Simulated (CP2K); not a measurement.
**CuSiAsH6 (SMILES [SiH3][Cu]<-[AsH3]): GFN2-xTB**

What is the energy change on altering one bond length of CuSiAsH6 at GFN2-xTB? 

The results are computed with CP2K 2026.2.

4 further runs of the same task are left out: 1 that didn't finish, 3 set aside as unsound or not needed.

## Step 1: Starting point

CuSiAsH6: 9 atoms, total charge 0, spin state singlet. As SMILES, `[SiH3][Cu]<-[AsH3]`. The shape comes from GFN2-xTB, which is rough for such elements, and wasn't checked as a minimum.

Bond lengths: Cu1–As2 2.465 Å, Cu1–Si6 2.319 Å, As2–H3 1.483 Å, As2–H4 1.481 Å, As2–H5 1.482 Å, Si6–H7 1.486 Å, Si6–H8 1.486 Å, Si6–H9 1.486 Å. Some angles: As2–Cu1–Si6 179.1°, Cu1–As2–H3 124.8°, Cu1–As2–H4 124.3°, Cu1–As2–H5 121.1°, Cu1–Si6–H7 119.2°, Cu1–Si6–H8 118.9°, Cu1–Si6–H9 118.4°, H3–As2–H4 92.6°, H3–As2–H5 92.6°, H4–As2–H5 92.7°.

## Step 2: Energy and gradient at GFN2-xTB

Contents of molecule.pdb:

```
HETATM    1 Cu   MOL A   1      -0.006  -0.027  -0.098  1.00  0.00          CU
HETATM    2 As   MOL A   1      -0.014  -0.052   2.367  1.00  0.00          AS
HETATM    3 H    MOL A   1       0.781  -0.981   3.206  1.00  0.00           H
HETATM    4 H    MOL A   1      -1.228  -0.234   3.195  1.00  0.00           H
HETATM    5 H    MOL A   1       0.424   1.131   3.145  1.00  0.00           H
HETATM    6 Si   MOL A   1       0.010   0.031  -2.416  1.00  0.00          SI
HETATM    7 H    MOL A   1       1.265   0.396  -3.124  1.00  0.00           H
HETATM    8 H    MOL A   1      -0.920   0.953  -3.118  1.00  0.00           H
HETATM    9 H    MOL A   1      -0.312  -1.217  -3.156  1.00  0.00           H
END
```

Contents of qs.inp:

```
&GLOBAL
  PROJECT_NAME qs
  RUN_TYPE ENERGY_FORCE
  PRINT_LEVEL MEDIUM
&END GLOBAL

&FORCE_EVAL
  METHOD QUICKSTEP
  &DFT
    CHARGE 0
    MULTIPLICITY 1
    &QS
      METHOD XTB
      EPS_DEFAULT 1.0E-10
      &XTB
        GFN_TYPE TBLITE
        &TBLITE
          METHOD GFN2
        &END TBLITE
        CHECK_ATOMIC_CHARGES F
      &END XTB
    &END QS
    &POISSON
      PERIODIC NONE
      POISSON_SOLVER ANALYTIC
    &END POISSON
    &SCF
      SCF_GUESS ATOMIC
      EPS_SCF 1.0E-06
      MAX_SCF 150
      ADDED_MOS 4
      &DIAGONALIZATION
        ALGORITHM STANDARD
      &END DIAGONALIZATION
      &MIXING
        METHOD DIRECT_P_MIXING
        ALPHA 0.4
      &END MIXING
      &SMEAR ON
        METHOD FERMI_DIRAC
        ELECTRONIC_TEMPERATURE [K] 300
      &END SMEAR
    &END SCF
    &PRINT
      &MOMENTS
        PERIODIC F
        REFERENCE COM
        MAX_MOMENT 1
      &END MOMENTS
      &MO ON
        ENERGIES T
        OCCUPATION_NUMBERS T
        NDIGITS 6
        &EACH
          QS_SCF 0
        &END EACH
        ADD_LAST NUMERIC
      &END MO
      &HIRSHFELD OFF
      &END HIRSHFELD
    &END PRINT
  &END DFT
  &SUBSYS
    &CELL
      ABC [angstrom] 18.5 18.3 22.4
      PERIODIC NONE
    &END CELL
    &TOPOLOGY
      COORD_FILE_NAME molecule.pdb
      COORD_FILE_FORMAT PDB
      CONN_FILE_FORMAT OFF
      &CENTER_COORDINATES
      &END CENTER_COORDINATES
    &END TOPOLOGY
  &END SUBSYS
  &PRINT
    &FORCES ON
    &END FORCES
  &END PRINT
&END FORCE_EVAL
```

The run is started by

```
OMP_NUM_THREADS=1 cp2k.psmp -i qs.inp -o qs.out
```

The log of the run (excerpt; [...] marks lines left out):

```text
CP2K| version string:                                       CP2K version 2026.2
[...]
 GLOBAL| Method name                                                        CP2K
[...]
 GLOBAL| Run type                                                   ENERGY_FORCE
[...]
                             - Atoms:                                          9
[...]
                             - Spherical basis functions:                     33
[...]
 Number of electrons:                                                         26
[...]
  *** SCF run converged in    13 steps ***
[...]
  Fermi energy:                                                -0.26474323879471
[...]
 TB_DIPOLE| Moment [Debye]         -0.02359128      -0.09367012       6.47752065
 TB_DIPOLE| Derivative [a.u.]       0.00000000       0.00000000       0.00000000
[...]
 ENERGY| Total FORCE_EVAL ( QS ) energy [hartree]            -11.016857269046357
 FORCES| Atomic forces [hartree/bohr]
 FORCES|   Atom     x               y               z               |f|
 FORCES|      1  1.53362525E-04  1.49085516E-04  1.71822369E-03   1.73148468E-03
 FORCES|      2  5.10234094E-04 -2.75755852E-05  1.87003841E-03   1.93859302E-03
 FORCES|      3 -2.47641179E-04  2.78992766E-04 -8.73654021E-04   9.49965508E-04
 FORCES|      4 -8.76092151E-05  6.35013487E-05 -4.55828308E-04   4.68494656E-04
 FORCES|      5 -2.12533633E-04 -3.44558815E-04 -7.22800721E-04   8.28451691E-04
 FORCES|      6 -4.06906784E-05 -1.16503306E-04 -3.03241785E-03   3.03492781E-03
 FORCES|      7 -7.18126293E-04 -2.15082081E-04  6.58094404E-04   9.97523894E-04
 FORCES|      8  4.29040939E-04 -3.31168520E-04  4.86722336E-04   7.28455453E-04
 FORCES|      9  2.13963441E-04  5.43308677E-04  3.51622066E-04   6.81617745E-04
 FORCES| Sum    -4.75151602E-17  1.42030485E-17 -1.62630326E-19
 FORCES| Total atomic force                                       4.95927765E-17
[...]
```

Wall time 1.7 s (1 thread of AMD EPYC 7R43 (Zen 3), shared host); peak memory 0.18 GiB.

## Step 3: The distorted shape

Contents of molecule.pdb:

```
HETATM    1 Cu   MOL A   1      -0.257  -0.100   0.043  1.00  0.00          CU
HETATM    2 As   MOL A   1      -0.264  -0.125   2.508  1.00  0.00          AS
HETATM    3 H    MOL A   1       0.530  -1.055   3.348  1.00  0.00           H
HETATM    4 H    MOL A   1      -1.479  -0.307   3.337  1.00  0.00           H
HETATM    5 H    MOL A   1       0.173   1.058   3.287  1.00  0.00           H
HETATM    6 Si   MOL A   1      -0.241  -0.042  -2.274  1.00  0.00          SI
HETATM    7 H    MOL A   1       1.265   0.396  -3.124  1.00  0.00           H
HETATM    8 H    MOL A   1      -1.171   0.880  -2.976  1.00  0.00           H
HETATM    9 H    MOL A   1      -0.563  -1.290  -3.015  1.00  0.00           H
END
```

Contents of mol.inp:

```
&GLOBAL
  PROJECT_NAME mol
  RUN_TYPE ENERGY_FORCE
  PRINT_LEVEL MEDIUM
&END GLOBAL

&FORCE_EVAL
  METHOD Quickstep
  &DFT
    &QS
      METHOD XTB
      EPS_DEFAULT 1.0E-10
      &XTB
        GFN_TYPE TBLITE
        &TBLITE
          METHOD GFN2
        &END TBLITE
        CHECK_ATOMIC_CHARGES F
      &END XTB
    &END QS
    &POISSON
      PERIODIC NONE
      POISSON_SOLVER ANALYTIC
    &END POISSON
    &SCF
      SCF_GUESS ATOMIC
      EPS_SCF 1.0E-06
      MAX_SCF 150
      ADDED_MOS 4
      &DIAGONALIZATION
        ALGORITHM STANDARD
      &END DIAGONALIZATION
      &MIXING
        METHOD DIRECT_P_MIXING
        ALPHA 0.4
      &END MIXING
      &SMEAR ON
        METHOD FERMI_DIRAC
        ELECTRONIC_TEMPERATURE [K] 300
      &END SMEAR
    &END SCF
    &PRINT
      &MOMENTS
        PERIODIC F
        REFERENCE COM
        MAX_MOMENT 1
      &END MOMENTS
      &MO ON
        ENERGIES T
        OCCUPATION_NUMBERS T
        NDIGITS 6
        &EACH
          QS_SCF 0
        &END EACH
        ADD_LAST NUMERIC
      &END MO
      &HIRSHFELD OFF
      &END HIRSHFELD
    &END PRINT
  &END DFT
  &SUBSYS
    &CELL
      ABC 18.7 18.3 22.5
      PERIODIC NONE
    &END CELL
    &TOPOLOGY
      COORD_FILE_NAME molecule.pdb
      COORD_FILE_FORMAT PDB
      CONN_FILE_FORMAT OFF
      &CENTER_COORDINATES
      &END CENTER_COORDINATES
    &END TOPOLOGY
  &END SUBSYS
  &PRINT
    &FORCES ON
    &END FORCES
  &END PRINT
&END FORCE_EVAL
```

The run is started by

```
OMP_NUM_THREADS=1 cp2k.psmp -i mol.inp -o mol.out
```

The log of the run (excerpt; [...] marks lines left out):

```text
CP2K| version string:                                       CP2K version 2026.2
[...]
 GLOBAL| Method name                                                        CP2K
[...]
 GLOBAL| Run type                                                   ENERGY_FORCE
[...]
                             - Atoms:                                          9
[...]
                             - Spherical basis functions:                     33
[...]
 Number of electrons:                                                         26
[...]
  *** SCF run converged in    15 steps ***
[...]
  Fermi energy:                                                -0.26786653023403
[...]
 TB_DIPOLE| Moment [Debye]         -0.87271239      -0.34349704       7.23461574
 TB_DIPOLE| Derivative [a.u.]       0.00000000       0.00000000       0.00000000
[...]
 ENERGY| Total FORCE_EVAL ( QS ) energy [hartree]            -11.003374761267724
 FORCES| Atomic forces [hartree/bohr]
 FORCES|   Atom     x               y               z               |f|
 FORCES|      1  2.56929806E-03  8.25968725E-04  1.54809237E-04   2.70323561E-03
 FORCES|      2  9.99989648E-05 -1.51710054E-04  2.79668899E-03   2.80258542E-03
 FORCES|      3 -3.56543019E-04  3.84053774E-04 -1.17013767E-03   1.28212417E-03
 FORCES|      4  1.02065524E-04  7.44619174E-05 -6.05677119E-04   6.18713763E-04
 FORCES|      5 -2.32039753E-04 -4.18589890E-04 -9.61762747E-04   1.07426604E-03
 FORCES|      6  2.20112007E-02  6.20017330E-03 -1.56435021E-02   2.77065744E-02
 FORCES|      7 -2.82625157E-02 -8.22402718E-03  1.64580908E-02   3.37234809E-02
 FORCES|      8  2.13973834E-03  1.73543564E-04 -4.95316878E-04   2.20316507E-03
 FORCES|      9  1.92879681E-03  1.13612585E-03 -5.33192490E-04   2.30115912E-03
 FORCES| Sum    -2.29850861E-17  2.68882139E-17  1.75640752E-17
 FORCES| Total atomic force                                       3.94941383E-17
[...]
```

Wall time 1.8 s (1 thread of AMD EPYC 7R43 (Zen 3), shared host); peak memory 0.18 GiB.

## Step 4: What came out

Level: GFN2-xTB.

| quantity | value |
| --- | --- |
| first shape: total energy | -11.01686 Eh |
| first shape: dipole moment (from atomic charges alone) | 6.48 D |
| first shape: HOMO energy | -9.19 eV |
| first shape: LUMO energy | -6.30 eV |
| first shape: HOMO–LUMO gap | 2.89 eV |
| first shape: largest force on an atom | 0.156 eV/Å |
| distorted shape: total energy | -11.00337 Eh |
| distorted shape: dipole moment (from atomic charges alone) | 7.30 D |
| distorted shape: HOMO energy | -9.19 eV |
| distorted shape: LUMO energy | -6.38 eV |
| distorted shape: HOMO–LUMO gap | 2.80 eV |
| distorted shape: largest force on an atom | 1.734 eV/Å |
| energy change with the Si6–H7 bond stretched from 1.486 to 1.784 Å | 0.367 eV |

What this shows: With the Si6–H7 bond stretched from 1.486 to 1.784 Å the energy rises by 0.37 eV (8.5 kcal/mol). The first shape isn't relaxed at this level, so the change isn't measured from a minimum. The dipole (first shape) comes from point charges on the atoms alone, without atomic dipoles, so it is partial. The dipole (distorted shape) comes from point charges on the atoms alone, without atomic dipoles, so it is partial.
